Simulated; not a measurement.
# BaH4: what a guessed cell relaxes into, part 2 of 2

The task: take a trial cell of BaH4 to zero force and stress.

DFT PBE, scalar-relativistic, plane waves, PAW. Earlier steps stand in the parts before.

## 4. Final relaxation

The end of the coarse run is made exact in the group found at a tolerance of 0.06 Å and reduced to its primitive cell.

The input, input.yaml:

```yaml
crystal:
  lattice:
    - [4.1623774501, 0.0, 0.0]
    - [-2.0811887251, 3.604724612, 0.0]
    - [0.0, 0.0, 5.0370467579]
  atoms:
    - { symbol: Ba, position: [0.6666666667, 0.3333333333, 0.0] }
    - { symbol: H, position: [0.56255796, 0.43744204, 0.5] }
    - { symbol: H, position: [0.56255796, 0.12511592, 0.5] }
    - { symbol: H, position: [0.87488408, 0.43744204, 0.5] }
    - { symbol: H, position: [0.0, 0.0, 0.0] }
basis:
  ecutwfc: 420
kpoints:
  mp_grid: { grid: [12, 12, 8] }
hamiltonian:
  xc: pbe
scf:
  occupations: { method: gaussian, width: 0.1 }
output:
  forces: true
  stress: true
  eigenvalues: true
relax:
  adjacent_minimum: "off"
  f_tol: 0.01
  max_steps: 80
  cell: { stress_tol: 0.05 }
```

Started as:

```bash
dft run input.yaml --threads 1 --pin off --max-ram 2560MiB --backend cpu --events-out ev --progress --plain --runs-dir out
```

Standard output (excerpt; [...] marks lines left out):

```text
Warning: RAYON_NUM_THREADS=1 ignored (pool sized by the plan → 1); use --threads N
[...]
Pseudopotentials: kind: paw
Pseudopotential: Ba, paw, valence charge 10, recommended cutoff 420 eV (normal), Ba.paw
Pseudopotential: H, paw, valence charge 1, recommended cutoff 420 eV (normal), H.paw
Functional definition: PBE
[...]
Crystal: 5 atoms, lattice volume = 75.577 Å³
Basis set: ecut = 420 eV, 1463 PW (Γ), exchange–correlation on 60×60×72 points (8 copies of the dense FFT grid, shifted against one another)
Bands: 12, of which v1, the nominal top of the filled ones, is band 7 counted from 1 (6 counted from 0)
Symmetry: 12 space group operations
Space group: P-6m2 (ITA 187), of the structure as read, at distance tolerance 4.2e-5 Å
k-points: 95 of 1152 (time reversal used)
[...]
        0.000000       0.000000      -0.045223
  P = ⅓ Tr σ = 0.0059 GPa (0.059 kbar)
--- Band table (eV; the first three rows and the last of 95) ---
  k-point 0: bands = ["-23.2677", "-8.6327", "-8.1601", "-8.1601", "-4.3264", "0.7700", "5.8824", "5.8824", "7.2854", "7.2854", "7.8920", "8.9728"]
[...]
--- Relaxed structure (2 steps of the walk, 2 accepted, 1 SCFs on fresh bases) ---
  F+E_penalty+E_count = -6010.65231938 eV   max|allowed force component| = 7.266e-4 eV/Å   (the final SCF, on the basis selected at the relaxed cell)
  cell:  # Å, volume = 75.0019 Å³
    - [4.145783952281396, 2.8752305672062295e-11, 0.0]
    - [-2.072891976165599, 3.5903542212631656, 0.0]
    - [0.0, 0.0, 5.03881500516309]
  atoms:
    - { symbol: Ba, position: [0.6666666666666666, 0.3333333333333333, 0.0] }
    - { symbol: H, position: [0.5621869076427763, 0.4378130923572237, 0.5] }
    - { symbol: H, position: [0.5621869076427763, 0.12437381528555268, 0.5] }
    - { symbol: H, position: [0.8756261847144472, 0.43781309235722377, 0.5] }
    - { symbol: H, position: [-8.140153245764615e-17, 1.479094276071707e-17, 0.0] }
```

Run time: 16 s. Hardware: 1 thread of AMD EPYC 9R14 (Zen 4), shared host; peak memory 0.49 GiB.

The steps of the relaxation:

| step | energy from step 1 (eV/cell) | largest force component (eV/Å) | pressure (GPa) | volume (Å³) |
| --- | --- | --- | --- | --- |
| 1 | 0.0000 | 0.0008 | -0.14 | 75.58 |
| 2 | -0.0007 | 0.0010 | 0.01 | 75.00 |
| 3 | -0.0003 | 0.0007 | 0.01 | 75.00 |

Step 1 is the start. Step 3 repeats the geometry before it on a plane-wave basis chosen anew for that cell, so its energy need not be comparable with the rows above.

|  | before | after | change |
| --- | --- | --- | --- |
| a (Å) | 4.162 | 4.146 | -0.4 % |
| b (Å) | 4.162 | 4.146 | -0.4 % |
| c (Å) | 5.037 | 5.039 | 0.0 % |
| volume (Å³/atom) | 15.12 | 15.00 | -0.8 % |
| shortest distance (Å) | 1.300 | 1.299 | 0.0 % |
| space group (0.01 Å) | P-6m2 | P-6m2 | same |

Forces and stress were held to the start's 12 operations: a distortion of lower symmetry was not tested.

## 5. Changed: symmetry.detect false

The input, input.yaml:

```yaml
crystal:
  lattice:
    - [4.1457839523, 0.0, 0.0]
    - [-2.0728919762, 3.5903542213, 0.0]
    - [0.0, 0.0, 5.0388150052]
  atoms:
    - { symbol: Ba, position: [0.6666666667, 0.3333333333, 0.0] }
    - { symbol: H, position: [0.5621869076, 0.4378130924, 0.5] }
    - { symbol: H, position: [0.5621869076, 0.1243738153, 0.5] }
    - { symbol: H, position: [0.8756261847, 0.4378130924, 0.5] }
    - { symbol: H, position: [0.0, 0.0, 0.0] }
  symmetry: { detect: false }
basis:
  ecutwfc: 420
kpoints:
  mp_grid: { grid: [12, 12, 8] }
hamiltonian:
  xc: pbe
scf:
  occupations: { method: gaussian, width: 0.1 }
output:
  forces: true
  eigenvalues: true
  stress: true
```

Started as:

```bash
dft run input.yaml --threads 1 --pin off --max-ram 2560MiB --backend cpu --events-out ev --progress --plain --runs-dir out
```

Standard output (excerpt; [...] marks lines left out):

```text
Warning: RAYON_NUM_THREADS=1 ignored (pool sized by the plan → 1); use --threads N
[...]
Pseudopotentials: kind: paw
Pseudopotential: Ba, paw, valence charge 10, recommended cutoff 420 eV (normal), Ba.paw
Pseudopotential: H, paw, valence charge 1, recommended cutoff 420 eV (normal), H.paw
Functional definition: PBE
[...]
Crystal: 5 atoms, lattice volume = 75.002 Å³
Basis set: ecut = 420 eV, 1433 PW (Γ), exchange–correlation on 60×60×72 points (8 copies of the dense FFT grid, shifted against one another)
Bands: 12, of which v1, the nominal top of the filled ones, is band 7 counted from 1 (6 counted from 0)
Symmetry: 1 space group operations
k-points: 580 of 1152 (time reversal used)
[...]
SCF iter   1: F=—  HF=-6010.713548 eV  |F-HF|=—  |Δ(HF+E_count)|=         —  Δρ=9.30e-3  dr2=1.88e-1  ethr=1.77e-3  ⟨swp⟩=8.7  Hψ=62496  notcnv=0
[...]
SCF iter   7: F=-6010.652319 eV  HF=-6010.652319 eV  |F-HF|=1.24e-9  |Δ(HF+E_count)|=   1.17e-8  Δρ=2.41e-6  dr2=5.19e-9  ethr=7.14e-10  ⟨swp⟩=9.0  Hψ=45683  notcnv=0
[...]
SCF converged after 7 iterations
Free energy (F): -6010.652319 eV
[...]
E sigma→0 (E₀):  -6010.650066 eV
Entropy (-TS):   -0.004506 eV (-0.901 meV/atom)
Fermi energy:    4.286397 eV
[...]
--- Forces (eV/Å), atoms counted from 1 ---
  atom   1  Ba    -0.00001088    -0.00001189    -0.00005061
  atom   2  H     -0.00062553     0.00038367     0.00000895
  atom   3  H      0.00001349    -0.00074688     0.00000906
  atom   4  H      0.00060659     0.00035715     0.00000903
  atom   5  H     -0.00000028    -0.00000042    -0.00001545
[...]
--- Stress (GPa, compression-positive) ---
        0.031394      -0.000020       0.000000
       -0.000020       0.031438      -0.000000
        0.000000      -0.000000      -0.045150
  P = ⅓ Tr σ = 0.0059 GPa (0.059 kbar)
--- Band table (eV; the first three rows and the last of 580) ---
  k-point 0: bands = ["-23.2677", "-8.6327", "-8.1601", "-8.1601", "-4.3264", "0.7700", "5.8824", "5.8824", "7.2854", "7.2854", "7.8920", "8.9728"]
[...]
```

Run time: 28 s. Hardware: 1 thread of AMD EPYC 9R14 (Zen 4), shared host; peak memory 0.92 GiB.

| run | ending | energy change | pressure (GPa) | gap (eV) | force (eV/Å) | cycles | time |
| --- | --- | --- | --- | --- | --- | --- | --- |
| step 4 | converged | 0 | 0.0 | 0.00 | 0.00 | - | 16 s |
| variant | converged | 0.0 meV/atom | 0.0 | 0.00 | 0.00 | 7 | 28 s |

With the changed use of symmetry the energy agrees within 0.5 meV/atom.

## 6. Outcome

What follows sums up all 2 parts. Changes of volume or cell count from the first structure of part 1.

```
                                                              quantity                                                                       value
                                symmetry at the end (tolerance 0.05 Å)                                                 space group P-6m2 (No. 187)
                                                     conventional cell  a = 4.146 Å, b = 4.146 Å, c = 5.039 Å, α = 90.00°, β = 90.00°, γ = 120.00°
                                                                volume                                                               15.00 Å³/atom
energy over the elements (uncorrected; H, N, O, F and Cl as molecules)                                                               +0.48 eV/atom
                                                       gap on the mesh                                                                none (metal)
```

**Reading.** The symmetry goes from space group P3m1 (No. 156) to space group P-6m2 (No. 187), and the volume per atom shrinks by 45.9 % from the first guess. The formation energy is positive, so the separate elements lie lower. No finished test with a distortion of lower symmetry is shown, so the end may be a saddle point.
